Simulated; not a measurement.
# Cs3N2: one candidate structure

Where does Cs3N2 go from the start given, Ni3S2 type (R32, No. 155)?

Computed with an electronic-structure code (DFT PBE, scalar-relativistic, plane waves, PAW, unless a step's input says otherwise).

2 further runs of the same task are left out: 1 that didn't finish, 1 set aside as unsound or not needed.

## (1) The starting structure

The structure is trigonal, space group R32 (No. 155). Conventional cell: a = 7.336 Å, b = 7.336 Å, c = 9.112 Å, α = 90.00°, β = 90.00°, γ = 120.00°. Cs (site symmetry 2) has 4 N at 2.88 to 2.93 Å and 4 Cs at 3.20 to 3.24 Å as nearest neighbours. N (site symmetry 3) has 6 Cs at 2.88 to 2.93 Å as nearest neighbours.

Coordinates:

```xyz
5
Lattice="3.6679 2.1177 3.0374 -3.6679 2.1177 3.0374 0.0000 -4.2353 3.0374" Properties=species:S:1:pos:R:3 pbc="T T T"
Cs    0.9357   -1.6207    4.5560
Cs    0.9357    1.6207    4.5560
Cs   -1.8714    0.0000    4.5560
N     0.0000    0.0000    2.2972
N     0.0000    0.0000    6.8149
```

## (2) A first look at the start

The input, input.yaml:

```yaml
crystal:
  lattice:
    - [3.6679144475, 2.1176713936, 3.0373585681]
    - [-3.6679144475, 2.1176713936, 3.0373585681]
    - [0.0, -4.2353427872, 3.0373585681]
  atoms:
    - { symbol: Cs, position: [0.5, 0.2449, 0.7551] }
    - { symbol: Cs, position: [0.7551, 0.5, 0.2449] }
    - { symbol: Cs, position: [0.2449, 0.7551, 0.5] }
    - { symbol: "N", position: [0.2521, 0.2521, 0.2521] }
    - { symbol: "N", position: [0.7479, 0.7479, 0.7479] }
basis:
  ecutwfc: 420
kpoints:
  mp_grid: { grid: [6, 6, 6] }
hamiltonian:
  xc: pbe
scf:
  occupations: { method: gaussian, width: 0.1 }
  lower_state_search: "off"
output:
  forces: true
  stress: true
  eigenvalues: true
```

The run is started by

```
$ dft run input.yaml --threads 1 --pin off --max-ram 2560MiB --backend cpu --events-out ev --progress --plain --runs-dir out
```

Log, shortened:

```text
Warning: RAYON_NUM_THREADS=1 ignored (pool sized by the plan → 1); use --threads N
[...]
Pseudopotentials: kind: paw
Pseudopotential: Cs, paw, valence charge 9, recommended cutoff 420 eV (normal), Cs.paw
Pseudopotential: N, paw, valence charge 5, recommended cutoff 420 eV (normal), N.paw
Functional definition: PBE
[...]
Crystal: 5 atoms, lattice volume = 141.555 Å³
Basis set: ecut = 420 eV, 2801 PW (Γ), exchange–correlation on 72×72×72 points (8 copies of the dense FFT grid, shifted against one another)
Bands: 24, of which v1, the nominal top of the filled ones, is band 19 counted from 1 (18 counted from 0)
Symmetry: 6 space group operations
Space group: R32 (ITA 155), of the structure as read, at distance tolerance 5.2e-5 Å
k-points: 32 of 216 (time reversal used)
[...]
SCF iter   1: F=—  HF=-17772.751253 eV  |F-HF|=—  |Δ(HF+E_count)|=         —  Δρ=1.08e-2  dr2=1.33e-1  ethr=1.77e-3  ⟨swp⟩=9.3  Hψ=4687  notcnv=0
[...]
SCF iter   9: F=-17772.719933 eV  HF=-17772.719933 eV  |F-HF|=2.27e-9  |Δ(HF+E_count)|=   7.41e-8  Δρ=3.04e-6  dr2=1.07e-8  ethr=2.70e-10  ⟨swp⟩=5.7  Hψ=3532  notcnv=0
[...]
SCF converged after 9 iterations
Free energy (F): -17772.719933 eV
[...]
E sigma→0 (E₀):  -17772.692060 eV
Entropy (-TS):   -0.055746 eV (-11.149 meV/atom)
Fermi energy:    6.408738 eV
[...]
--- Forces (eV/Å), atoms counted from 1 ---
  atom   1  Cs     0.76871904    -1.33146044    -0.00000000
  atom   2  Cs     0.76871904     1.33146044     0.00000000
  atom   3  Cs    -1.53743808     0.00000000     0.00000000
  atom   4  N     -0.00000000    -0.00000000     0.09074709
  atom   5  N     -0.00000000     0.00000000    -0.09074709
[...]
--- Stress (GPa, compression-positive) ---
        6.109949       0.000000       0.000000
        0.000000       6.109949      -0.000000
        0.000000      -0.000000      11.917014
  P = ⅓ Tr σ = 8.0456 GPa (80.456 kbar)
--- Band table (eV; the first three rows and the last of 32) ---
  k-point 0: bands = ["-15.4572", "-14.3366", "-14.3366", "-5.3225", "-4.8120", "-3.2401", "-2.8818", "-2.8818", "-1.9270", "-1.9270", "-0.6984", "-0.6984", "-0.2843", "-0.0652", "6.0804", "6.0804", "6.1980", "6.2448", "6.2667", "6.2667", "9.4941", "10.7687", "10.7687", "10.8513"]
[...]
```

Wall time 14 s (1 thread of Arm Neoverse V1, shared host); peak memory 0.37 GiB.

From the probe: pressure 8.0 GPa, largest force 1.54 eV/Å, gap on this mesh none (metal). With stress or forces this large, a rough relaxation on a coarse mesh goes ahead of the careful one.

## (3) Rough relaxation on the coarse mesh

input.yaml: that of step 2 with these lines changed.

```diff
@@ -9,4 +9,4 @@
     - { symbol: Cs, position: [0.2449, 0.7551, 0.5] }
-    - { symbol: "N", position: [0.2521, 0.2521, 0.2521] }
-    - { symbol: "N", position: [0.7479, 0.7479, 0.7479] }
+    - { symbol: "N", position: [0.2521, 0.2521, 0.2521], spin: 1.48 }
+    - { symbol: "N", position: [0.7479, 0.7479, 0.7479], spin: 1.48 }
 basis:
@@ -14,3 +14,3 @@
 kpoints:
-  mp_grid: { grid: [6, 6, 6] }
+  mp_grid: { grid: [3, 3, 3] }
 hamiltonian:
@@ -24 +24,9 @@
   eigenvalues: true
+  populations: true
+magnetization:
+  spin_polarized: true
+relax:
+  adjacent_minimum: "off"
+  f_tol: 0.04
+  max_steps: 70
+  cell: { stress_tol: 0.4 }
```

The run is started by

```
$ dft run input.yaml --threads 1 --pin off --max-ram 2560MiB --backend cpu --events-out ev --progress --plain --runs-dir out
```

Log:

```text
Warning: RAYON_NUM_THREADS=1 ignored (pool sized by the plan → 1); use --threads N
Engine: dft, aarch64-unknown-linux-gnu
Pseudopotentials: kind: paw
Pseudopotential: Cs, paw, valence charge 9, recommended cutoff 420 eV (normal), Cs.paw
Pseudopotential: N, paw, valence charge 5, recommended cutoff 420 eV (normal), N.paw
Functional definition: PBE
  parameter kappa = 0.804
  parameter beta = 0.06672455060314922
  exchange = pbe_x(kappa = kappa, mu = beta*pi^2/3)
  correlation = pbe_c(beta = beta)
Crystal: 5 atoms, lattice volume = 141.555 Å³
Basis set: ecut = 420 eV, 2801 PW (Γ), exchange–correlation on 72×72×72 points (8 copies of the dense FFT grid, shifted against one another)
Bands: 25, of which v1, the nominal top of the filled ones, is band 19 counted from 1 (18 counted from 0)
Symmetry: 6 space group operations
Space group: R32 (ITA 155), of the structure as read, at distance tolerance 5.2e-5 Å
Magnetic group: BNS 155.45 (UNI 1275), of the structure as read, at distance tolerance 5.2e-5 Å
k-points: 6 of 27 (time reversal used)
Non-local potential: Cs, projectors of the file, l = 0: 3, l = 1: 2, l = 2: 2, l = 3: 2
Non-local potential: N, projectors of the file, l = 0: 2, l = 1: 2, l = 2: 1
PAW form: soft (Blöchl's): semilocal exchange-correlation on the pseudo side does not see the compensation charge
PAW one-centre angular grid: Cs, 194 points (default); XC on 64 Gauss nodes
PAW one-centre angular grid: N, 110 points (default); XC on 64 Gauss nodes
Initial density: superposition of atomic densities (chi_scale 0.1, normalization cell, long waves kept (reshape's long-wave potential 0.00 eV rms))
Starting moments: Σ|m| = 2.96 μB on 2 of 5 sites
Initial wavefunctions: pseudopotential atomic-orbital guess
Functional: x = pbe(κ = 0.804, μ = 0.2195149727645171), c = pbe(β = 0.06672455060314922)
SCF iter   1: F=—  HF=-17774.174528 eV  |F-HF|=—  |Δ(HF+E_count)|=         —  Δρ=2.16e-2 (↑2.16e-2 ↓1.80e-2)  dr2=3.17e0  dr2_m=1.04e-2  M=3.000 μB ∫|m|=3.132 μB  β_m=1.00  ethr=3.10e-3  ⟨swp⟩=10.0  Hψ=1792  notcnv=0
preconditioner: auto → Kerker (q_TF=auto, 2.182 Å⁻¹)  [metal: Δε(μ)=0.066 eV  Ē_g=10.130 eV  σ=0.100 eV  W_gap=0.34  n_scr=26 (ndim 8)  ℏωp=17.4 eV  f_vac=0.000  D(μ)=4.02/eV (n_scr^D=26)]
spin=Collinear: Kerker preconditioning applied to the charge; magnetization (m = ρ↑ − ρ↓) channel mixes plain (no charge-response kernel on spin).
SCF iter   2: F=—  HF=-17773.732882 eV  |F-HF|=—  |Δ(HF+E_count)|=   4.42e-1  Δρ=1.01e-2 (↑9.09e-3 ↓1.01e-2)  dr2=1.15e0  dr2_m=2.63e-3  M=3.000 μB ∫|m|=3.133 μB  β_m=1.00  ethr=3.10e-3  ⟨swp⟩=2.0  Hψ=510  notcnv=0  defer=9
SCF iter   3: F=—  HF=-17773.571324 eV  |F-HF|=—  |Δ(HF+E_count)|=   1.62e-1  Δρ=4.91e-3 (↑4.83e-3 ↓4.91e-3)  dr2=4.78e-1  dr2_m=2.53e-3  M=3.000 μB ∫|m|=3.117 μB  β_m=1.00  ethr=3.10e-3  ⟨swp⟩=2.0  Hψ=396  notcnv=0  defer=9
SCF iter   4: F=—  HF=-17773.461064 eV  |F-HF|=—  |Δ(HF+E_count)|=   1.10e-1  Δρ=2.63e-3 (↑2.63e-3 ↓2.61e-3)  dr2=4.06e-2  dr2_m=4.07e-4  M=3.000 μB ∫|m|=3.112 μB  β_m=1.00  ethr=1.29e-3  ⟨swp⟩=3.1  Hψ=590  notcnv=0  defer=13
SCF iter   5: F=—  HF=-17773.469646 eV  |F-HF|=—  |Δ(HF+E_count)|=   8.58e-3  Δρ=2.20e-3 (↑2.20e-3 ↓2.06e-3)  dr2=2.48e-2  dr2_m=6.31e-5  M=3.000 μB ∫|m|=3.111 μB  β_m=1.00  ethr=1.10e-4  ⟨swp⟩=1.0  Hψ=287  notcnv=0  defer=13
SCF iter   6: F=—  HF=-17773.488300 eV  |F-HF|=—  |Δ(HF+E_count)|=   1.87e-2  Δρ=7.25e-4 (↑6.75e-4 ↓7.25e-4)  dr2=1.88e-3  dr2_m=2.12e-5  M=3.000 μB ∫|m|=3.106 μB  β_m=0.30  ethr=6.71e-5  ⟨swp⟩=2.2  Hψ=507  notcnv=0  defer=13
SCF iter   7: F=—  HF=-17773.489639 eV  |F-HF|=—  |Δ(HF+E_count)|=   1.34e-3  Δρ=5.17e-4 (↑4.89e-4 ↓5.17e-4)  dr2=1.06e-3  dr2_m=1.77e-5  M=3.000 μB ∫|m|=3.105 μB  β_m=0.30  ethr=5.09e-6  ⟨swp⟩=2.6  Hψ=448  notcnv=0  defer=13
Mixer restart at iter 7: flushing history
spin-set hold released at iteration 7 (site moments contracting): the magnetisation degrees of freedom join the quasi-Newton model from the next iteration; the mixer history was flushed
SCF iter   8: F=—  HF=-17773.490421 eV  |F-HF|=—  |Δ(HF+E_count)|=   7.83e-4  Δρ=4.27e-4 (↑3.71e-4 ↓4.27e-4)  dr2=7.82e-4  dr2_m=1.70e-5  M=3.000 μB ∫|m|=3.104 μB  β_m=0.65  ethr=2.86e-6  ⟨swp⟩=1.2  Hψ=289  notcnv=0  defer=13
SCF iter   9: F=—  HF=-17773.492058 eV  |F-HF|=—  |Δ(HF+E_count)|=   1.64e-3  Δρ=2.09e-4 (↑1.10e-4 ↓2.09e-4)  dr2=2.25e-4  dr2_m=1.39e-5  M=3.000 μB ∫|m|=3.102 μB  β_m=0.82  ethr=2.11e-6  ⟨swp⟩=2.0  Hψ=475  notcnv=0  defer=13
SCF iter  10: F=—  HF=-17773.492381 eV  |F-HF|=—  |Δ(HF+E_count)|=   3.22e-4  Δρ=1.24e-4 (↑5.85e-5 ↓1.24e-4)  dr2=6.62e-5  dr2_m=4.87e-6  M=3.000 μB ∫|m|=3.101 μB  β_m=0.91  ethr=6.07e-7  ⟨swp⟩=2.0  Hψ=476  notcnv=0  defer=13
SCF iter  11: F=—  HF=-17773.492400 eV  |F-HF|=—  |Δ(HF+E_count)|=   1.95e-5  Δρ=7.08e-5 (↑5.37e-5 ↓7.08e-5)  dr2=2.57e-5  dr2_m=1.01e-6  M=3.000 μB ∫|m|=3.101 μB  β_m=0.93  ethr=1.79e-7  ⟨swp⟩=2.0  Hψ=491  notcnv=0  defer=13
SCF iter  12: F=—  HF=-17773.492403 eV  |F-HF|=—  |Δ(HF+E_count)|=   2.63e-6  Δρ=4.50e-5 (↑4.20e-5 ↓4.50e-5)  dr2=7.16e-6  dr2_m=6.32e-7  M=3.000 μB ∫|m|=3.101 μB  β_m=0.95  ethr=6.95e-8  ⟨swp⟩=2.0  Hψ=477  notcnv=0  defer=13
SCF iter  13: F=—  HF=-17773.492406 eV  |F-HF|=—  |Δ(HF+E_count)|=   3.20e-6  Δρ=2.25e-5 (↑1.26e-5 ↓2.25e-5)  dr2=8.39e-7  dr2_m=1.75e-7  M=3.000 μB ∫|m|=3.101 μB  β_m=0.98  ethr=1.93e-8  ⟨swp⟩=2.0  Hψ=477  notcnv=0  defer=13
SCF iter  14: F=—  HF=-17773.492407 eV  |F-HF|=—  |Δ(HF+E_count)|=   1.11e-6  Δρ=1.04e-5 (↑3.13e-6 ↓1.04e-5)  dr2=1.05e-7  dr2_m=3.96e-8  M=3.000 μB ∫|m|=3.101 μB  β_m=0.99  ethr=2.27e-9  ⟨swp⟩=2.0  Hψ=479  notcnv=0  defer=13
SCF iter  15: F=-17773.492407 eV  HF=-17773.492407 eV  |F-HF|=8.40e-9  |Δ(HF+E_count)|=   2.56e-7  Δρ=3.04e-6 (↑9.07e-7 ↓3.04e-6)  dr2=1.33e-8  dr2_m=3.23e-9  M=3.000 μB ∫|m|=3.101 μB  ethr=2.70e-10  ⟨swp⟩=11.6  Hψ=1437  notcnv=0
SCF 1 converged in 15 iterations: F = -17773.492407 eV  dr2 = 1.33e-8
relax step   1: F+E_penalty+E_count = -17773.49240723 eV  Δ(F+E_penalty+E_count) = +0.000e0 eV  max|allowed force component| = 1.297e0 eV/Å  Δτ_max = 0.0000 Å  P = +9.175 GPa  Ω = 141.555 Å³  (15 SCF iters, dr2 threshold 1.00e-7 eV, accepted)
[... from here on, the SCF cycles and remarks between the steps are left out ...]
relax step   2: F+E_penalty+E_count = -17774.44915090 eV  Δ(F+E_penalty+E_count) = -9.567e-1 eV  max|allowed force component| = 2.635e-1 eV/Å  Δτ_max = 0.1369 Å  P = +4.145 GPa  Ω = 156.346 Å³  energy of the carried Pulay correction = -1.115e-2 eV  (11 SCF iters, dr2 threshold 5.00e-7 eV, accepted)
relax step   3: F+E_penalty+E_count = -17774.83956808 eV  Δ(F+E_penalty+E_count) = -3.904e-1 eV  max|allowed force component| = 2.353e-1 eV/Å  Δτ_max = 0.0717 Å  P = +2.231 GPa  Ω = 165.240 Å³  energy of the carried Pulay correction = -1.734e-2 eV  (10 SCF iters, dr2 threshold 5.00e-7 eV, accepted)
relax step   4: F+E_penalty+E_count = -17775.10297153 eV  Δ(F+E_penalty+E_count) = -2.634e-1 eV  max|allowed force component| = 1.134e-1 eV/Å  Δτ_max = 0.1382 Å  P = +1.424 GPa  Ω = 168.675 Å³  energy of the carried Pulay correction = -1.964e-2 eV  (9 SCF iters, dr2 threshold 5.00e-7 eV, accepted)
relax step   5: F+E_penalty+E_count = -17775.21296967 eV  Δ(F+E_penalty+E_count) = -1.100e-1 eV  max|allowed force component| = 8.922e-2 eV/Å  Δτ_max = 0.1263 Å  P = +0.404 GPa  Ω = 173.600 Å³  energy of the carried Pulay correction = -2.285e-2 eV  (8 SCF iters, dr2 threshold 5.00e-7 eV, accepted)
relax step   6: F+E_penalty+E_count = -17775.22440418 eV  Δ(F+E_penalty+E_count) = -1.143e-2 eV  max|allowed force component| = 6.885e-2 eV/Å  Δτ_max = 0.0590 Å  P = -0.014 GPa  Ω = 175.636 Å³  energy of the carried Pulay correction = -2.415e-2 eV  (8 SCF iters, dr2 threshold 5.00e-7 eV, accepted)
relax step   7: F+E_penalty+E_count = -17775.22713684 eV  Δ(F+E_penalty+E_count) = -2.733e-3 eV  max|allowed force component| = 5.320e-2 eV/Å  Δτ_max = 0.0251 Å  P = -0.098 GPa  Ω = 175.976 Å³  energy of the carried Pulay correction = -2.436e-2 eV  (8 SCF iters, dr2 threshold 2.96e-7 eV, accepted)
relax step   8: F+E_penalty+E_count = -17775.23219472 eV  Δ(F+E_penalty+E_count) = -5.058e-3 eV  max|allowed force component| = 2.633e-2 eV/Å  Δτ_max = 0.0491 Å  P = -0.054 GPa  Ω = 175.570 Å³  energy of the carried Pulay correction = -2.410e-2 eV  (9 SCF iters, dr2 threshold 1.77e-7 eV, accepted)
relax step   9: F+E_penalty+E_count = -17775.39908840 eV  Δ(F+E_penalty+E_count) = -1.669e-1 eV  max|allowed force component| = 3.955e-2 eV/Å  Δτ_max = 0.0000 Å  P = +0.874 GPa  Ω = 175.570 Å³  stress off target by 1.85e0 GPa  SCF on the basis re-selected at this cell (its energy is not comparable with the rows above)  (12 SCF iters)
relax step  10: F+E_penalty+E_count = -17775.43551113 eV  Δ(F+E_penalty+E_count) = -3.642e-2 eV  max|allowed force component| = 2.145e-2 eV/Å  Δτ_max = 0.0500 Å  P = -0.052 GPa  Ω = 186.233 Å³  energy of the carried Pulay correction = -9.029e-3 eV  (8 SCF iters, dr2 threshold 5.00e-7 eV, accepted)
relax step  11: F+E_penalty+E_count = -17775.43777840 eV  Δ(F+E_penalty+E_count) = -2.267e-3 eV  max|allowed force component| = 2.627e-2 eV/Å  Δτ_max = 0.0701 Å  P = -0.086 GPa  Ω = 185.380 Å³  energy of the carried Pulay correction = -8.330e-3 eV  (10 SCF iters, accepted)
relax step  12: F+E_penalty+E_count = -17775.44816987 eV  Δ(F+E_penalty+E_count) = -1.039e-2 eV  max|allowed force component| = 2.651e-2 eV/Å  Δτ_max = 0.0000 Å  P = -0.063 GPa  Ω = 185.380 Å³  stress off target by 1.47e-1 GPa  SCF on the basis re-selected at this cell (its energy is not comparable with the rows above)  (6 SCF iters)
basis re-selected at this cell: Δ(F+E_penalty+E_count) = -1.039e-2 eV, ΔP = +0.023 GPa vs the last step (what re-selecting the basis moved, of the pressure what is left beyond the Pulay correction that the steps carried, after the strain that the cell walked since its last selection, with what the two solves' SCF thresholds leave and, on support functions, any second-order correction that the steps lacked; it is no measure of the basis error at this ecutwfc). This SCF's stress stands 1.47e-1 GPa from its target on what of the cell is left free (relax.cell.stress_tol is 4.00e-1 GPa) and its largest allowed force component is 2.65e-2 eV/Å (relax.f_tol is 4.00e-2 eV/Å): within both
SCF converged after 6 iterations
Magnetization: 3.0000 μB (20.0000 up, 17.0000 down)
Absolute magnetization: 3.1954 μB (∫|ρ↑−ρ↓|, with the PAW one-centre terms)
Spin contamination: 0.0719 ħ² per cell (⟨S²⟩ above its minimum at these occupations)
Per-site moments (μB) at R_I (Å): [(0.027926145480747958, 1.262388701539116), (0.027926145480747993, 1.2623887015391164), (0.027926145480748506, 1.2623887015391164), (1.4119684017640555, 1.2623887015391164), (1.4119684017640552, 1.262388701539116)]
Free energy (F): -17775.448170 eV
Harris-Foulkes:  -17775.448170 eV  (|F-HF|=2.64e-9)
Internal energy: -17775.432940 eV  (E = F + TS)
E sigma→0 (E₀):  -17775.440555 eV
Entropy (-TS):   -0.015230 eV (-3.046 meV/atom)
Fermi energy:    5.179288 eV
--- Per-component energies (eV) ---
  E_band       = -159.323138
  E_kinetic    = 676.157398
  E_local      = -1286.269252  (includes V_loc(G=0)·N_el)
  E_nonlocal   = 184.606650
  E_hartree    = 446.579202
  E_xc         = -640.742345
  E_vxc        = -528.760810  (∫ρ·V_xc dr)
  E_paw        = -15452.723989  (= ΣΔE_a)
  E_vpaw       = -98.215891  (= ΣTr[D̂ρ^β])
  E_aug_tail   = 0.000165  (compensation charges beyond the density's cutoff)
  E_ewald      = -1703.040769
  E_smearing   = -0.015230  (= −TS)
  E_closure    = 0.000000  (closes the sum)
  Σ components = -17775.448170   (vs F -17775.448170, Δ=0.00e0)
--- Forces (eV/Å), atoms counted from 1 ---
  atom   1  Cs    -0.01325306     0.02295497    -0.00000000
  atom   2  Cs    -0.01325306    -0.02295497    -0.00000000
  atom   3  Cs     0.02650612     0.00000000    -0.00000000
  atom   4  N     -0.00000000     0.00000000    -0.02255916
  atom   5  N     -0.00000000     0.00000000     0.02255916
  max |Σ_I F_I| component: 5.55e-17 eV/Å
--- Stress (GPa, compression-positive) ---
       -0.147218       0.000000      -0.000000
        0.000000      -0.147218      -0.000000
       -0.000000      -0.000000       0.106521
  P = ⅓ Tr σ = -0.0626 GPa (-0.626 kbar)
--- Band table (eV; the first three rows and the last of 12) ---
  k-point 0 ↑: bands = ["-17.0721", "-16.8418", "-16.8418", "-7.6420", "-7.4996", "-4.2035", "-4.1488", "-4.1488", "-4.0155", "-4.0155", "-3.6619", "-3.4226", "-3.4226", "-3.2948", "3.1855", "3.1855", "3.7246", "3.7246", "4.1716", "4.2290", "5.8526", "8.1644", "8.5255", "8.5255", "9.4981"]
  k-point 1 ↑: bands = ["-17.0224", "-16.9076", "-16.8227", "-7.6748", "-7.5937", "-4.3763", "-4.2567", "-4.0020", "-3.8809", "-3.6773", "-3.6165", "-3.5284", "-3.4882", "-3.2616", "3.1531", "3.3531", "3.5444", "3.6471", "4.0819", "4.1119", "6.6059", "7.8570", "8.5058", "8.7531", "9.1463"]
  k-point 2 ↑: bands = ["-16.9833", "-16.9297", "-16.8354", "-7.7380", "-7.6614", "-4.4130", "-4.0786", "-4.0384", "-3.8989", "-3.7523", "-3.5785", "-3.4549", "-3.3767", "-3.2477", "3.0789", "3.3093", "3.5361", "3.7576", "3.9910", "4.0603", "6.8674", "7.8825", "8.3404", "9.1132", "9.3597"]
  k-point 5 ↓: bands = ["-16.9372", "-16.8827", "-16.8649", "-6.1310", "-5.9765", "-4.3952", "-4.0229", "-3.8050", "-3.7571", "-3.6394", "-3.3992", "-3.3379", "-3.2665", "-3.1438", "4.6931", "4.7668", "5.0774", "5.3173", "5.5457", "5.6276", "7.4082", "8.2574", "8.5563", "8.9491", "9.2174"]
--- Relaxed structure (10 steps of the walk, 10 accepted, 2 SCFs on fresh bases) ---
  F+E_penalty+E_count = -17775.44816987 eV   max|allowed force component| = 2.651e-2 eV/Å   (the final SCF, on the basis selected at the relaxed cell)
  cell:  # Å, volume = 185.3804 Å³
    - [3.7138338873815515, 2.1441829946052926, 3.879968369849937]
    - [-3.7138338873815515, 2.1441829946052926, 3.879968369849937]
    - [-3.062779547889909e-17, -4.288365989210586, 3.879968369849937]
  atoms:
    - { symbol: Cs, position: [0.5000000000000002, 0.19032878449938145, 0.8096712155006185] }
    - { symbol: Cs, position: [0.8096712155006187, 0.5, 0.1903287844993815] }
    - { symbol: Cs, position: [0.19032878449938134, 0.8096712155006187, 0.5] }
    - { symbol: N, position: [0.3096411353057419, 0.30964113530574194, 0.3096411353057419] }
    - { symbol: N, position: [0.6903588646942583, 0.6903588646942583, 0.6903588646942582] }
--- Löwdin populations: 5 sites ---
  site symbol       q [e]    m [muB]
     0     Cs      8.1709    -0.0168
     1     Cs      8.1709    -0.0168
     2     Cs      8.1709    -0.0168
     3      N      5.9894     1.5613
     4      N      5.9894     1.5613
  spilling = 0.013742 (of n_electrons = 37.000000)
```

It took 94 s on 1 thread of Arm Neoverse V1, shared host; peak memory 0.39 GiB.

Step by step:

```csv
step,energy from step 1 (eV/cell),largest force component (eV/Å),pressure (GPa),volume (Å³)
1,0.0000,1.2968,9.18,141.55
2,-0.9567,0.2635,4.15,156.35
3,-1.3472,0.2353,2.23,165.24
4,-1.6106,0.1134,1.42,168.67
5,-1.7206,0.0892,0.40,173.60
6,-1.7320,0.0688,-0.01,175.64
7,-1.7347,0.0532,-0.10,175.98
8,-1.7398,0.0263,-0.05,175.57
9,-1.9067,0.0395,0.87,175.57
10,-1.9431,0.0214,-0.05,186.23
11,-1.9454,0.0263,-0.09,185.38
12,-1.9558,0.0265,-0.06,185.38
```

Step 1 is the start. Steps 9, 12 each repeat the geometry before them on a plane-wave basis chosen anew, so the energy can jump there without any move.

Lengths and angles in the start's conventional setting:

|  | before | after | change |
| --- | --- | --- | --- |
| a (Å) | 7.336 | 7.428 | +1.3 % |
| b (Å) | 7.336 | 7.428 | +1.3 % |
| c (Å) | 9.112 | 11.640 | +27.7 % |
| volume (Å³/atom) | 28.31 | 37.08 | +31.0 % |
| shortest distance (Å) | 2.884 | 3.060 | +6.1 % |
| space group (0.01 Å) | R32 | R32 | same |

The run keeps the 6 symmetry operations of the start, so it could not have lowered the symmetry.

Site by site:

| atom | moment in the atom's sphere (μB) | Löwdin electrons |
| --- | --- | --- |
| Cs1 | 0.03 | 8.17 |
| Cs2 | 0.03 | 8.17 |
| Cs3 | 0.03 | 8.17 |
| N4 | 1.41 | 5.99 |
| N5 | 1.41 | 5.99 |

The Löwdin counts miss 0.51 of the 37 electrons, which the atomic orbitals do not span, so they are no charges.

(Part 1 of 2 ends here.)
